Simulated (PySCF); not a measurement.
# C₂H₁₀AlAs: NMR shifts at several levels of theory, part 2 of 2

PySCF 2.14.0. Atoms count from 0.

## 9. Shielding tensors: PBE0/pcSseg-0

The job: settings as JSON, then the geometry in Å.

```
{"job": {"kind": "nmr", "xc": "PBE0", "basis": "pcSseg-0", "pop": true}, "charge": 0, "multiplicity": 1}
C     -1.592167    -0.229813    -0.996682
C     -1.360938    -0.002333     0.495899
Al     0.175813     1.166592     0.952203
As     2.102377    -0.447158     0.028606
H     -2.472396    -0.861992    -1.205702
H     -1.740390     0.720662    -1.534842
H     -0.731807    -0.727125    -1.479757
H     -1.257129    -0.968331     1.024294
H     -2.260169     0.461697     0.944797
H      0.509361     2.401800    -0.016128
H      0.706089     1.227307     2.463794
H      2.998789    -0.026080    -1.112923
H      3.196317    -0.929192     0.953023
H      1.719138    -1.801038    -0.524149
```

With the program's defaults for keys left out, this is: GIAO PBE0/pcSseg-0 NMR shielding, non-relativistic, gas phase.

Standard output:

```text
coarse grid: 48768 points
cycle   1  E = -2556.9621845264  dE = -1.456e+00  |g| = 3.497e-01  |ddm| = 3.334e+00
cycle   2  E = -2556.9587842770  dE =  3.400e-03  |g| = 3.660e-01  |ddm| = 9.217e-01
cycle   3  E = -2556.9951841201  dE = -3.640e-02  |g| = 4.343e-02  |ddm| = 4.889e-01
cycle   4  E = -2556.9957271606  dE = -5.430e-04  |g| = 5.518e-03  |ddm| = 6.866e-02
cycle   5  E = -2556.9957339806  dE = -6.820e-06  |g| = 3.206e-03  |ddm| = 1.048e-02
cycle   6  E = -2556.9957365832  dE = -2.603e-06  |g| = 2.814e-04  |ddm| = 3.327e-03
final grid: 101104 points
cycle   7  E = -2556.9957309790  dE = -4.022e-08  |g| = 2.792e-04  |ddm| = 1.425e-03
cycle   8  E = -2556.9957309785  dE =  5.020e-10  |g| = 3.017e-04  |ddm| = 7.591e-04
cycle   9  E = -2556.9957310031  dE = -2.460e-08  |g| = 2.134e-05  |ddm| = 3.338e-04
cycle  10  E = -2556.9957310032  dE = -1.673e-10  |g| = 3.712e-06  |ddm| = 3.928e-05
converged SCF energy = -2556.9957310032

GIAO shielding tensors (ppm)
atom      isotropic    diamagn.    paramagn.     s11        s22        s33       span
  0 C      179.393     246.300     -66.907    171.914    173.947    192.318     20.404
  1 C      193.530     249.326     -55.796    181.708    196.266    202.617     20.909
  2 Al     392.491     792.352    -399.861    348.865    396.851    431.756     82.890
  3 As    1954.405    2871.138    -916.733   1916.101   1966.818   1980.295     64.194
  4 H       31.364      29.542       1.822     26.034     28.583     39.474     13.441
  5 H       31.650      29.463       2.188     27.434     29.457     38.060     10.626
  6 H       32.317      29.813       2.504     26.663     33.735     36.553      9.890
  7 H       32.964      30.738       2.226     29.634     30.451     38.808      9.173
  8 H       32.903      31.467       1.436     27.474     30.759     40.476     13.002
  9 H       27.739      28.511      -0.771     24.117     26.850     32.251      8.134
 10 H       27.690      28.630      -0.939     23.626     26.799     32.646      9.020
 11 H       29.426      28.703       0.723     22.763     23.655     41.862     19.099
 12 H       29.489      28.716       0.773     22.748     23.574     42.145     19.397
 13 H       29.523      29.025       0.499     23.025     24.534     41.010     17.985
```

Wall time 6.7 s (1 thread of Arm Neoverse V1, shared host); peak memory 0.47 GiB.

In short: δ C0 14.1, C1 0.0, Al2 83.4, As3 34, H9 5.12, H11 3.35 ppm (means over like atoms).

## 10. Nuclear shieldings: PBE0/pcSseg-2

Same as in step 9 but for these lines:

```diff
@@ -1,2 +1,2 @@
-{"job": {"kind": "nmr", "xc": "PBE0", "basis": "pcSseg-0", "pop": true}, "charge": 0, "multiplicity": 1}
+{"job": {"kind": "nmr", "xc": "PBE0", "basis": "pcSseg-2", "pop": true}, "charge": 0, "multiplicity": 1}
 C     -1.592167    -0.229813    -0.996682
```

Level: GIAO PBE0/pcSseg-2 NMR shielding, non-relativistic, gas phase.

Standard output:

```text
coarse grid: 48768 points
cycle   1  E = -2560.0271998261  dE = -1.005e+00  |g| = 9.748e-01  |ddm| = 2.478e+00
cycle   2  E = -2559.9966948513  dE =  3.050e-02  |g| = 9.436e-01  |ddm| = 8.208e-01
cycle   3  E = -2560.0943691800  dE = -9.767e-02  |g| = 1.369e-01  |ddm| = 5.200e-01
cycle   4  E = -2560.0979292778  dE = -3.560e-03  |g| = 4.009e-02  |ddm| = 1.135e-01
cycle   5  E = -2560.0982824425  dE = -3.532e-04  |g| = 6.693e-03  |ddm| = 2.915e-02
cycle   6  E = -2560.0982900086  dE = -7.566e-06  |g| = 1.364e-03  |ddm| = 5.415e-03
final grid: 101104 points
cycle   7  E = -2560.0982945069  dE = -1.828e-07  |g| = 1.396e-03  |ddm| = 4.098e-03
cycle   8  E = -2560.0982945025  dE =  4.476e-09  |g| = 1.699e-03  |ddm| = 2.253e-03
cycle   9  E = -2560.0982949729  dE = -4.705e-07  |g| = 1.649e-04  |ddm| = 1.004e-03
cycle  10  E = -2560.0982949786  dE = -5.674e-09  |g| = 1.319e-05  |ddm| = 1.312e-04
cycle  11  E = -2560.0982949786  dE = -2.547e-11  |g| = 2.620e-06  |ddm| = 1.266e-05
converged SCF energy = -2560.0982949786

GIAO shielding tensors (ppm)
atom      isotropic    diamagn.    paramagn.     s11        s22        s33       span
  0 C      171.218     240.746     -69.527    163.513    165.517    184.625     21.113
  1 C      181.521     243.324     -61.803    169.736    186.298    188.530     18.794
  2 Al     406.030     792.821    -386.791    378.732    386.800    452.559     73.827
  3 As    1787.503    2877.559   -1090.057   1772.984   1789.919   1799.605     26.622
  4 H       29.787      28.289       1.498     24.759     27.147     37.454     12.695
  5 H       30.098      29.363       0.736     26.257     27.848     36.189      9.932
  6 H       30.607      31.460      -0.853     25.229     31.507     35.084      9.855
  7 H       31.198      30.997       0.202     28.375     28.779     36.442      8.067
  8 H       31.039      29.543       1.496     26.189     29.177     37.751     11.561
  9 H       26.992      28.808      -1.816     24.016     25.652     31.309      7.293
 10 H       26.892      28.618      -1.726     23.471     25.537     31.667      8.195
 11 H       27.681      28.512      -0.831     21.216     21.792     40.036     18.820
 12 H       27.746      28.112      -0.366     21.354     21.619     40.266     18.912
 13 H       27.790      29.492      -1.701     21.258     22.967     39.146     17.888
```

Wall time 59 s (1 thread of Arm Neoverse V1, shared host); peak memory 1.2 GiB.

In short: δ C0 12.9, C1 2.6, Al2 79.2, As3 127, H9 4.30, H11 3.51 ppm (means over like atoms).

## 11. Side by side: NMR shifts

Shifts (ppm) of some atoms, chosen among heavy atoms and hydrogens apart, means over like atoms, with basis size and wall time:

```tsv
run	C0	C1	H9	H11	H7	Al2	As3	functions	time
PBE0/6-31G*	14.0	2.0	4.83	3.51	0.04	79.1	104	98	10 s
PBE0/def2-SVP	12.2	1.0	4.41	3.49	-0.05	68.5	75	128	13 s
PBE0/def2-TZVP	12.5	2.7	4.54	3.64	0.10	79.2	113	207	28 s
PBE0/cc-pVDZ	14.1	3.8	4.42	3.43	0.12	72.7	85	123	13 s
PBE0/cc-pVTZ	12.5	2.4	4.35	3.54	0.13	81.7	115	277	45 s
PBE0/aug-cc-pVDZ	12.4	4.3	4.53	3.61	0.21	77.8	93	199	27 s
PBE0/pcSseg-0	14.1	0.0	5.12	3.35	-0.10	83.4	34	76	6.7 s
PBE0/pcSseg-2	12.9	2.6	4.30	3.51	0.13	79.2	127	318	59 s
```

## 12. Summary of results

What follows sums up all 2 parts.

| quantity | value |
| --- | --- |
| point group | C1 |
| rotational constants (main isotopes) | 4.78, 1.51, 1.24 GHz |
| 13C shifts against TMS (PBE0/6-31G*) | 14.0, 2.0 ppm |
| 1H shifts against TMS (PBE0/6-31G*, means over atoms taken as alike) | 4.83, 3.51, 1.06, 0.04 ppm |
| 27Al shifts against AlH4- (PBE0/6-31G*) | 79.1 ppm |
| 75As shifts against AsH3 (PBE0/6-31G*) | 104 ppm |
| range of the shift of As3 | 34 to 127 ppm |

**Reading.** Single values in the summary come from the first run of each kind that ended normally (PBE0/6-31G*), which need not be the best level. Over 11 steps the energy fell by 0.517 eV; of the close pairs, As3–H12 changed most, 1.435 to 1.511 Å. No frequency check was run at this level, so the end point may be a saddle. At PBE0/6-31G*: Shielding is most anisotropic at Al2 (span 77 ppm, paramagnetic term -340 ppm). In ppm, As3 moves most: its shift spreads over 93 ppm, from 34 (PBE0/pcSseg-0) to 127 (PBE0/pcSseg-2). Spin-orbit coupling is left out, which matters for shieldings and couplings at and beside the heavy atoms.
